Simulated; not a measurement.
# Au: structure types compared

Aim: relax 2 candidate structures of Au by the same steps and rank them by energy.


Program: an electronic-structure code. Level of theory: DFT PBE, scalar-relativistic, plane waves, PAW. These are calculated values, not measurements.

## 1. The system as given

It takes space group P6/mmm (No. 191, hexagonal). The conventional cell has a = 4.136 Å, b = 4.136 Å, c = 3.525 Å, α = 90.00°, β = 90.00°, γ = 120.00°. Around Au (site symmetry -6m2) lie 3 Au at 2.39 Å. Au (site symmetry 6/mmm) is surrounded by 12 Au at 2.97 Å.

As a file:

```
CELL_PARAMETERS angstrom
4.13571 0.00000 0.00000
-2.06786 3.58163 0.00000
0.00000 0.00000 3.52537
ATOMIC_POSITIONS crystal
Au 0.33333 0.66667 0.50000
Au 0.00000 0.00000 0.00000
Au 0.66667 0.33333 0.50000
```

This is candidate A: Hg type (P6/mmm, No. 191).

## 2. Quick check of gap, pressure and forces (candidate A)

input.yaml reads:

```yaml
crystal:
  lattice:
    - [4.1357112564, 0.0, 0.0]
    - [-2.0678556282, 3.5816310107, 0.0]
    - [0.0, 0.0, 3.5253734445]
  atoms:
    - { symbol: Au, position: [0.3333333333, 0.6666666667, 0.5] }
    - { symbol: Au, position: [0.0, 0.0, 0.0] }
    - { symbol: Au, position: [0.6666666667, 0.3333333333, 0.5] }
basis:
  ecutwfc: 420
kpoints:
  mp_grid: { grid: [6, 6, 6] }
hamiltonian:
  xc: pbe
scf:
  occupations: { method: gaussian, width: 0.1 }
  lower_state_search: "off"
output:
  forces: true
  stress: true
  eigenvalues: true
```

The program printed, cut to the lines that bear on the results:

```text
Warning: RAYON_NUM_THREADS=1 ignored (pool sized by the plan → 1); use --threads N
[...]
Pseudopotentials: kind: paw
Pseudopotential: Au, paw, valence charge 19, recommended cutoff 420 eV (normal), Au.paw
Functional definition: PBE
[...]
Crystal: 3 atoms, lattice volume = 52.220 Å³
Basis set: ecut = 420 eV, 1007 PW (Γ), exchange–correlation on 60×60×48 points (8 copies of the dense FFT grid, shifted against one another)
Bands: 35, of which v1, the nominal top of the filled ones, is band 29 counted from 1 (28 counted from 0)
Symmetry: 24 space group operations
Space group: P6/mmm (ITA 191), of the structure as read, at distance tolerance 3.7e-5 Å
k-points: 28 of 216
[...]
SCF iter   6: F=-39445.951857 eV  HF=-39445.951857 eV  |F-HF|=1.45e-8  |Δ(HF+E_count)|=   1.48e-7  Δρ=7.78e-6  dr2=3.59e-8  ethr=1.75e-10  ⟨swp⟩=6.9  Hψ=3785  notcnv=0
[...]
SCF converged after 6 iterations
Free energy (F): -39445.951857 eV
[...]
E sigma→0 (E₀):  -39445.951691 eV
Entropy (-TS):   -0.000333 eV (-0.111 meV/atom)
Fermi energy:    20.279049 eV
[...]
--- Forces (eV/Å), atoms counted from 1 ---
  atom   1  Au     0.00000000    -0.00000000    -0.00000000
  atom   2  Au    -0.00000000    -0.00000000     0.00000000
  atom   3  Au     0.00000000     0.00000000     0.00000000
[...]
--- Stress (GPa, compression-positive) ---
       47.633403      -0.000000       0.000000
        0.000000      47.633403       0.000000
       -0.000000       0.000000       1.327323
  P = ⅓ Tr σ = 32.1980 GPa (321.980 kbar)
--- Band table (eV; the first three rows and the last of 28) ---
[...]
```

It took 2.3 s on 1 thread of an x86-64 CPU, shared host; peak memory 0.43 GiB.

From the probe: pressure 32.2 GPa, largest force 0.00 eV/Å, gap on this mesh none (metal). With stress or forces this large, a rough relaxation on a coarse mesh goes ahead of the careful one.

## 3. Coarse relaxation (candidate A)

Changes to input.yaml since step 2:

```diff
@@ -22 +22,6 @@
   eigenvalues: true
+relax:
+  adjacent_minimum: "off"
+  f_tol: 0.04
+  max_steps: 70
+  cell: { stress_tol: 0.4 }
```

The program printed:

```text
Warning: RAYON_NUM_THREADS=1 ignored (pool sized by the plan → 1); use --threads N
Engine: dft, x86_64-unknown-linux-gnu
[... 3 set-up lines as earlier in the session ...]
  parameter kappa = 0.804
  parameter beta = 0.06672455060314922
  exchange = pbe_x(kappa = kappa, mu = beta*pi^2/3)
  correlation = pbe_c(beta = beta)
Crystal: 3 atoms, lattice volume = 52.220 Å³
Basis set: ecut = 420 eV, 1007 PW (Γ), exchange–correlation on 60×60×48 points (8 copies of the dense FFT grid, shifted against one another)
Bands: 35, of which v1, the nominal top of the filled ones, is band 29 counted from 1 (28 counted from 0)
[... 2 set-up lines as earlier in the session ...]
k-points: 28 of 216
Non-local potential: Au, projectors of the file, l = 0: 3, l = 1: 2, l = 2: 2, l = 3: 1
PAW form: soft (Blöchl's): semilocal exchange-correlation on the pseudo side does not see the compensation charge
PAW one-centre angular grid: Au, 590 points (default); XC on 64 Gauss nodes
Initial density: superposition of atomic densities (neutral atoms: chi_scale 0, normalization atom), corrected by the library's trained network
Initial wavefunctions: pseudopotential atomic-orbital guess
Functional: x = pbe(κ = 0.804, μ = 0.2195149727645171), c = pbe(β = 0.06672455060314922)
SCF iter   1: F=—  HF=-39445.948378 eV  |F-HF|=—  |Δ(HF+E_count)|=         —  Δρ=3.55e-3  dr2=5.56e-3  ethr=1.77e-3  ⟨swp⟩=5.6  Hψ=3489  notcnv=0  defer=3
preconditioner: auto → Resta (q_TF=auto, 2.768 Å⁻¹)  ε∞=7.8  [insulator: Δε(μ)=0.347 eV  Ē_g=11.319 eV  σ=0.100 eV  W_gap=0.99  n_scr=20 (ndim 8)  ℏωp=29.5 eV  f_vac=0.000  D(μ)=0.05/eV (n_scr^D=0)  ε∞_Penn≈7.8]
SCF iter   2: F=—  HF=-39445.951434 eV  |F-HF|=—  |Δ(HF+E_count)|=   3.06e-3  Δρ=1.81e-3  dr2=6.69e-4  ethr=9.75e-6  ⟨swp⟩=2.1  Hψ=1646  notcnv=0  defer=4
SCF iter   3: F=—  HF=-39445.951757 eV  |F-HF|=—  |Δ(HF+E_count)|=   3.23e-4  Δρ=7.45e-4  dr2=1.17e-4  ethr=1.17e-6  ⟨swp⟩=2.6  Hψ=1606  notcnv=0  defer=4
SCF iter   4: F=—  HF=-39445.951856 eV  |F-HF|=—  |Δ(HF+E_count)|=   9.82e-5  Δρ=1.18e-4  dr2=4.95e-6  ethr=2.05e-7  ⟨swp⟩=2.0  Hψ=1336  notcnv=0  defer=4
SCF iter   5: F=—  HF=-39445.951857 eV  |F-HF|=—  |Δ(HF+E_count)|=   1.19e-6  Δρ=3.11e-5  dr2=5.20e-7  ethr=8.68e-9  ⟨swp⟩=2.1  Hψ=1348  notcnv=0  defer=4
SCF iter   6: F=-39445.951857 eV  HF=-39445.951857 eV  |F-HF|=1.45e-8  |Δ(HF+E_count)|=   1.48e-7  Δρ=7.78e-6  dr2=3.59e-8  ethr=1.75e-10  ⟨swp⟩=7.7  Hψ=4045  notcnv=0
SCF 1 converged in 6 iterations: F = -39445.951857 eV  dr2 = 3.59e-8
relax step   1: F+E_penalty+E_count = -39445.95185702 eV  Δ(F+E_penalty+E_count) = +0.000e0 eV  max|allowed force component| = 4.441e-16 eV/Å  Δτ_max = 0.0000 Å  P = +32.198 GPa  Ω = 52.220 Å³  (6 SCF iters, dr2 threshold 1.00e-7 eV, accepted)
Crystal: 3 atoms, lattice volume = 57.444 Å³
Basis set: ecut = 420 eV, 1133 PW (Γ), exchange–correlation on 60×60×48 points (8 copies of the dense FFT grid, shifted against one another)
Initial density: handed on by an earlier stage of this run
Initial wavefunctions: those handed on with the density
iter 1 solved again at ethr=3.40e-5 eV; its pass at ethr=3.10e-3 eV (dr2=1.94e-2 eV) is discarded
SCF iter   1: F=—  HF=-39446.935004 eV  |F-HF|=—  |Δ(HF+E_count)|=         —  Δρ=6.42e-3  dr2=1.99e-2  ethr=3.40e-5  ⟨swp⟩=1.2  Hψ=5132  notcnv=0
preconditioner: auto → Kerker (q_TF=auto, 2.725 Å⁻¹)  [metal: Δε(μ)=0.051 eV  Ē_g=10.447 eV  σ=0.100 eV  W_gap=0.28  n_scr=20 (ndim 8)  ℏωp=28.1 eV  f_vac=0.000  D(μ)=1.53/eV (n_scr^D=8)]
SCF iter   2: F=—  HF=-39446.931347 eV  |F-HF|=—  |Δ(HF+E_count)|=   3.66e-3  Δρ=3.60e-3  dr2=5.63e-3  ethr=3.40e-5  ⟨swp⟩=1.0  Hψ=980  notcnv=0
SCF iter   3: F=—  HF=-39446.930241 eV  |F-HF|=—  |Δ(HF+E_count)|=   1.11e-3  Δρ=6.20e-4  dr2=1.92e-4  ethr=9.87e-6  ⟨swp⟩=2.6  Hψ=1811  notcnv=0
SCF iter   4: F=—  HF=-39446.930252 eV  |F-HF|=—  |Δ(HF+E_count)|=   1.10e-5  Δρ=1.90e-4  dr2=1.74e-5  ethr=3.37e-7  ⟨swp⟩=2.6  Hψ=1684  notcnv=0
SCF iter   5: F=—  HF=-39446.930256 eV  |F-HF|=—  |Δ(HF+E_count)|=   4.22e-6  Δρ=6.08e-5  dr2=2.54e-6  ethr=3.06e-8  ⟨swp⟩=2.4  Hψ=1590  notcnv=0
SCF iter   6: F=—  HF=-39446.930256 eV  |F-HF|=—  |Δ(HF+E_count)|=   2.35e-7  Δρ=2.26e-5  dr2=3.59e-7  ethr=4.45e-9  ⟨swp⟩=2.7  Hψ=1674  notcnv=0
SCF iter   7: F=-39446.930256 eV  HF=-39446.930256 eV  |F-HF|=1.84e-8  |Δ(HF+E_count)|=   6.30e-8  Δρ=7.01e-6  dr2=3.73e-8  ethr=5.26e-10  ⟨swp⟩=4.8  Hψ=3486  notcnv=0
SCF 2 converged in 7 iterations: F = -39446.930256 eV  dr2 = 3.73e-8
relax step   2: F+E_penalty+E_count = -39446.93025645 eV  Δ(F+E_penalty+E_count) = -9.784e-1 eV  max|allowed force component| = 5.551e-17 eV/Å  Δτ_max = 0.0000 Å  P = +8.140 GPa  Ω = 57.444 Å³  energy of the carried Pulay correction = -2.255e-3 eV  (7 SCF iters, dr2 threshold 3.00e-7 eV, accepted)
Crystal: 3 atoms, lattice volume = 57.637 Å³
iter 1 solved again at ethr=8.11e-6 eV; its pass at ethr=3.10e-3 eV (dr2=4.62e-3 eV) is discarded
SCF iter   1: F=—  HF=-39447.286025 eV  |F-HF|=—  |Δ(HF+E_count)|=         —  Δρ=3.48e-3  dr2=4.09e-3  ethr=8.11e-6  ⟨swp⟩=2.1  Hψ=5281  notcnv=0
preconditioner: auto → Kerker (q_TF=auto, 2.723 Å⁻¹)  [metal: Δε(μ)=0.032 eV  Ē_g=10.290 eV  σ=0.100 eV  W_gap=0.18  n_scr=20 (ndim 8)  ℏωp=28.1 eV  f_vac=0.000  D(μ)=1.73/eV (n_scr^D=8)]
SCF iter   2: F=—  HF=-39447.285712 eV  |F-HF|=—  |Δ(HF+E_count)|=   3.13e-4  Δρ=2.01e-3  dr2=1.24e-3  ethr=7.18e-6  ⟨swp⟩=1.0  Hψ=980  notcnv=0
SCF iter   3: F=—  HF=-39447.285731 eV  |F-HF|=—  |Δ(HF+E_count)|=   1.95e-5  Δρ=3.67e-4  dr2=6.24e-5  ethr=2.18e-6  ⟨swp⟩=2.2  Hψ=1766  notcnv=0
SCF iter   4: F=—  HF=-39447.285731 eV  |F-HF|=—  |Δ(HF+E_count)|=   5.56e-7  Δρ=1.17e-4  dr2=8.62e-6  ethr=1.10e-7  ⟨swp⟩=2.6  Hψ=1447  notcnv=0
SCF iter   5: F=—  HF=-39447.285733 eV  |F-HF|=—  |Δ(HF+E_count)|=   1.94e-6  Δρ=2.74e-5  dr2=7.59e-7  ethr=1.51e-8  ⟨swp⟩=2.1  Hψ=1361  notcnv=0
SCF iter   6: F=-39447.285733 eV  HF=-39447.285733 eV  |F-HF|=2.04e-8  |Δ(HF+E_count)|=   1.21e-7  Δρ=8.78e-6  dr2=5.04e-8  ethr=5.26e-10  ⟨swp⟩=5.4  Hψ=3818  notcnv=0
SCF 3 converged in 6 iterations: F = -39447.285733 eV  dr2 = 5.04e-8
relax step   3: F+E_penalty+E_count = -39447.28573267 eV  Δ(F+E_penalty+E_count) = -3.555e-1 eV  max|allowed force component| = 1.110e-16 eV/Å  Δτ_max = 0.0000 Å  P = +2.645 GPa  Ω = 57.637 Å³  energy of the carried Pulay correction = -2.560e-3 eV  (6 SCF iters, dr2 threshold 3.00e-7 eV, accepted)
[... from here on, the SCF cycles and remarks between the steps are left out ...]
relax step   4: F+E_penalty+E_count = -39447.48381844 eV  Δ(F+E_penalty+E_count) = -1.981e-1 eV  max|allowed force component| = 2.313e-17 eV/Å  Δτ_max = 0.0000 Å  P = +0.663 GPa  Ω = 56.814 Å³  energy of the carried Pulay correction = -2.447e-3 eV  (6 SCF iters, dr2 threshold 3.00e-7 eV, accepted)
relax step   5: F+E_penalty+E_count = -39447.57069507 eV  Δ(F+E_penalty+E_count) = -8.688e-2 eV  max|allowed force component| = 4.379e-16 eV/Å  Δτ_max = 0.0000 Å  P = -0.596 GPa  Ω = 56.244 Å³  energy of the carried Pulay correction = -2.399e-3 eV  (5 SCF iters, dr2 threshold 3.00e-7 eV, accepted)
relax step   6: F+E_penalty+E_count = -39447.68476885 eV  Δ(F+E_penalty+E_count) = -1.141e-1 eV  max|allowed force component| = 9.252e-18 eV/Å  Δτ_max = 0.0000 Å  P = +0.184 GPa  Ω = 54.871 Å³  energy of the carried Pulay correction = -2.035e-3 eV  (6 SCF iters, dr2 threshold 3.00e-7 eV, accepted)
relax step   7: F+E_penalty+E_count = -39447.71319640 eV  Δ(F+E_penalty+E_count) = -2.843e-2 eV  max|allowed force component| = 1.465e-16 eV/Å  Δτ_max = 0.0000 Å  P = +4.236 GPa  Ω = 53.280 Å³  energy of the carried Pulay correction = -1.568e-3 eV  (6 SCF iters, dr2 threshold 3.00e-7 eV, accepted)
relax step   8: F+E_penalty+E_count = -39447.73950074 eV  Δ(F+E_penalty+E_count) = -2.630e-2 eV  max|allowed force component| = 1.079e-17 eV/Å  Δτ_max = 0.0000 Å  P = +0.553 GPa  Ω = 54.468 Å³  energy of the carried Pulay correction = -1.969e-3 eV  (5 SCF iters, dr2 threshold 3.00e-7 eV, accepted)
relax step   9: F+E_penalty+E_count = -39447.73261117 eV  Δ(F+E_penalty+E_count) = +6.890e-3 eV  max|allowed force component| = 3.547e-17 eV/Å  Δτ_max = 0.0000 Å  P = -2.891 GPa  Ω = 55.679 Å³  energy of the carried Pulay correction = -2.539e-3 eV  (5 SCF iters, dr2 threshold 3.00e-7 eV, rejected (line search))
relax step  10: F+E_penalty+E_count = -39447.74631760 eV  Δ(F+E_penalty+E_count) = -6.817e-3 eV  max|allowed force component| = 3.547e-17 eV/Å  Δτ_max = 0.0000 Å  P = -0.091 GPa  Ω = 54.656 Å³  energy of the carried Pulay correction = -2.087e-3 eV  (7 SCF iters, accepted)
relax step  11: F+E_penalty+E_count = -39447.77710021 eV  Δ(F+E_penalty+E_count) = -3.078e-2 eV  max|allowed force component| = 2.159e-17 eV/Å  Δτ_max = 0.0000 Å  P = +1.125 GPa  Ω = 54.656 Å³  stress off target by 1.74e0 GPa  SCF on the basis re-selected at this cell (its energy is not comparable with the rows above)  (6 SCF iters)
relax step  12: F+E_penalty+E_count = -39447.78036869 eV  Δ(F+E_penalty+E_count) = -3.268e-3 eV  max|allowed force component| = 2.776e-17 eV/Å  Δτ_max = 0.0000 Å  P = +0.250 GPa  Ω = 55.038 Å³  energy of the carried Pulay correction = -1.236e-4 eV  (4 SCF iters, dr2 threshold 3.00e-7 eV, accepted)
Basis set: ecut = 420 eV, 1077 PW (Γ), exchange–correlation on 72×72×40 points (8 copies of the dense FFT grid, shifted against one another)
iter 1 solved again at ethr=7.82e-9 eV; its pass at ethr=3.10e-3 eV (dr2=4.45e-6 eV) is discarded
SCF iter   1: F=—  HF=-39447.780024 eV  |F-HF|=—  |Δ(HF+E_count)|=         —  Δρ=4.65e-4  dr2=2.51e-6  ethr=7.82e-9  ⟨swp⟩=4.1  Hψ=6277  notcnv=0
preconditioner: auto → Resta (q_TF=auto, 2.744 Å⁻¹)  ε∞=8.4  [insulator: Δε(μ)=0.131 eV  Ē_g=10.600 eV  σ=0.100 eV  W_gap=0.64  n_scr=26 (ndim 8)  ℏωp=28.8 eV  f_vac=0.000  D(μ)=1.93/eV (n_scr^D=8)  ε∞_Penn≈8.4]
SCF iter   2: F=—  HF=-39447.780368 eV  |F-HF|=—  |Δ(HF+E_count)|=   3.45e-4  Δρ=2.36e-4  dr2=6.50e-7  ethr=4.41e-9  ⟨swp⟩=1.0  Hψ=980  notcnv=0
SCF iter   3: F=—  HF=-39447.780483 eV  |F-HF|=—  |Δ(HF+E_count)|=   1.15e-4  Δρ=1.74e-6  dr2=1.51e-9  ethr=3.37e-12  ⟨swp⟩=4.4  Hψ=4190  notcnv=0
SCF iter   4: F=-39447.780483 eV  HF=-39447.780483 eV  |F-HF|=4.37e-11  |Δ(HF+E_count)|=  1.60e-10  Δρ=6.64e-7  dr2=1.74e-10  ethr=2.65e-12  ⟨swp⟩=2.3  Hψ=3098  notcnv=0
SCF 13 converged in 4 iterations: F = -39447.780483 eV  dr2 = 1.74e-10
relax step  13: F+E_penalty+E_count = -39447.78048346 eV  Δ(F+E_penalty+E_count) = -1.148e-4 eV  max|allowed force component| = 2.776e-17 eV/Å  Δτ_max = 0.0000 Å  P = +0.248 GPa  Ω = 55.038 Å³  stress off target by 3.77e-1 GPa  SCF on the basis re-selected at this cell (its energy is not comparable with the rows above)  (4 SCF iters)
basis re-selected at this cell: Δ(F+E_penalty+E_count) = -1.148e-4 eV, ΔP = -0.003 GPa vs the last step (what re-selecting the basis moved, of the pressure what is left beyond the Pulay correction that the steps carried, after the strain that the cell walked since its last selection, with what the two solves' SCF thresholds leave and, on support functions, any second-order correction that the steps lacked; it is no measure of the basis error at this ecutwfc). The dense FFT grid was sized anew with the basis: this SCF ran on 36×36×20 points, the steps before it on 32×32×20, so part of this shift can come from that change (see relax.cell in the input reference). This SCF's stress stands 3.77e-1 GPa from its target on what of the cell is left free (relax.cell.stress_tol is 4.00e-1 GPa) and its largest allowed force component is 2.78e-17 eV/Å (relax.f_tol is 4.00e-2 eV/Å): within both
SCF converged after 4 iterations
Free energy (F): -39447.780483 eV
Harris-Foulkes:  -39447.780483 eV  (|F-HF|=4.37e-11)
Internal energy: -39447.770810 eV  (E = F + TS)
E sigma→0 (E₀):  -39447.775647 eV
Entropy (-TS):   -0.009673 eV (-3.224 meV/atom)
Fermi energy:    18.669924 eV
--- Per-component energies (eV) ---
  E_band       = -716.577469
  E_kinetic    = 1812.633775
  E_local      = -5467.641199  (includes V_loc(G=0)·N_el)
  E_nonlocal   = 222.826805
  E_hartree    = 2312.401871
  E_xc         = -682.925698
  E_vxc        = -824.163078  (∫ρ·V_xc dr)
  E_paw        = -29120.276316  (= ΣΔE_a)
  E_vpaw       = -1085.042329  (= ΣTr[D̂ρ^β])
  E_aug_tail   = 0.004331  (compensation charges beyond the density's cutoff)
  E_ewald      = -8524.794380
  E_smearing   = -0.009673  (= −TS)
  E_closure    = -0.000000  (closes the sum)
  Σ components = -39447.780483   (vs F -39447.780483, Δ=0.00e0)
--- Forces (eV/Å), atoms counted from 1 ---
  atom   1  Au    -0.00000000     0.00000000     0.00000000
  atom   2  Au    -0.00000000    -0.00000000     0.00000000
  atom   3  Au     0.00000000     0.00000000    -0.00000000
  max |Σ_I F_I| component: 4.63e-18 eV/Å
--- Stress (GPa, compression-positive) ---
        0.376638      -0.000000      -0.000000
        0.000000       0.376638      -0.000000
       -0.000000      -0.000000      -0.010664
  P = ⅓ Tr σ = 0.2475 GPa (2.475 kbar)
--- Band table (eV; the first three rows and the last of 28) ---
  k-point 0: bands = ["-86.5518", "-86.5401", "-86.5185", "-38.0563", "-38.0563", "-37.9686", "-37.9686", "-37.9568", "-37.9244", "-37.9104", "-37.8950", "-37.8950", "9.5597", "12.1645", "13.1523", "13.6194", "14.0337", "14.0337", "14.1604", "14.1604", "14.6906", "14.6906", "15.5747", "15.5747", "15.5920", "15.5920", "16.8870", "16.8870", "21.1367", "21.8798", "23.5543", "23.5543", "23.5617", "23.5617", "30.9229"]
  k-point 1: bands = ["-86.5498", "-86.5382", "-86.5167", "-38.0519", "-38.0519", "-38.0024", "-37.9735", "-37.9598", "-37.9598", "-37.9567", "-37.8959", "-37.8959", "10.2360", "12.8414", "13.6890", "13.6890", "13.8294", "13.8294", "14.0598", "14.2531", "14.5868", "14.5868", "15.4413", "15.4413", "15.7763", "15.7763", "16.6273", "16.6273", "21.2231", "22.1172", "24.1557", "24.1557", "24.3668", "24.3668", "27.8873"]
  k-point 2: bands = ["-86.5459", "-86.5344", "-86.5129", "-38.0921", "-38.0717", "-38.0485", "-38.0432", "-38.0432", "-37.9385", "-37.9385", "-37.9012", "-37.9012", "11.8087", "12.9552", "12.9552", "13.2133", "13.2133", "14.1251", "14.6614", "14.6614", "14.9559", "14.9559", "16.0697", "16.0697", "16.1870", "16.2534", "16.4898", "16.4898", "21.7414", "23.0482", "23.9262", "25.2757", "25.2757", "26.0939", "26.0939"]
  k-point 27: bands = ["-86.5382", "-86.5382", "-86.5111", "-38.1464", "-38.1101", "-38.1101", "-38.0405", "-37.9758", "-37.9758", "-37.9167", "-37.9167", "-37.9001", "12.2618", "13.0688", "13.0688", "13.4961", "13.6387", "13.6387", "14.3136", "14.3136", "15.0940", "15.0940", "15.1642", "16.7313", "16.8207", "17.2476", "17.2476", "19.4612", "21.4056", "21.4056", "22.0569", "22.0569", "22.4087", "29.6177", "30.6497"]
--- Relaxed structure (11 steps of the walk, 10 accepted, 2 SCFs on fresh bases) ---
  F+E_penalty+E_count = -39447.78048346 eV   max|allowed force component| = 2.776e-17 eV/Å   (the final SCF, on the basis selected at the relaxed cell)
  cell:  # Å, volume = 55.0385 Å³
    - [4.792104830317586, 9.092165877179156e-33, -5.682603673236973e-34]
    - [-2.396052415158793, 4.150084520653146, -3.729299400883179e-18]
    - [4.843979389134857e-34, -3.670722370639826e-18, 2.7674712079787454]
  atoms:
    - { symbol: Au, position: [0.33333333333333337, 0.6666666666666667, 0.5] }
    - { symbol: Au, position: [-1.5154067198967616e-34, -1.706527739015601e-34, -1.5175145230137214e-36] }
    - { symbol: Au, position: [0.6666666666666667, 0.33333333333333337, 0.5] }
```

Wall time 35 s (1 thread of an x86-64 CPU, shared host); peak memory 0.46 GiB.

Step by step:

```
step  E - E(step 1) (eV/cell)  largest force component (eV/Å)  pressure (GPa)  volume (Å³)
   1                   0.0000                          0.0000           32.20        52.22
   2                  -0.9784                          0.0000            8.14        57.44
   3                  -1.3339                          0.0000            2.64        57.64
   4                  -1.5320                          0.0000            0.66        56.81
   5                  -1.6188                          0.0000           -0.60        56.24
   6                  -1.7329                          0.0000            0.18        54.87
   7                  -1.7613                          0.0000            4.24        53.28
   8                  -1.7876                          0.0000            0.55        54.47
   9                  -1.7808                          0.0000           -2.89        55.68
  10                  -1.7945                          0.0000           -0.09        54.66
  11                  -1.8252                          0.0000            1.13        54.66
  12                  -1.8285                          0.0000            0.25        55.04
  13                  -1.8286                          0.0000            0.25        55.04
```

Step 1 is the start. Steps 11, 13 each repeat the geometry before them on a plane-wave basis chosen anew, so the energy can jump there without any move. The walk judges its steps with a correction for the finite basis (Pulay term) that this column leaves out, so accepted steps can climb here and lower ones be refused.

|  | before | after | change |
| --- | --- | --- | --- |
| a (Å) | 4.136 | 4.792 | +15.9 % |
| b (Å) | 4.136 | 4.792 | +15.9 % |
| c (Å) | 3.525 | 2.767 | -21.5 % |
| volume (Å³/atom) | 17.41 | 18.35 | +5.4 % |
| shortest distance (Å) | 2.388 | 2.767 | +15.9 % |
| space group (0.01 Å) | P6/mmm | P6/mmm | same |

Forces and stress were held to the start's 24 operations: a distortion of lower symmetry was not tested.

[end of part 1 of 4]
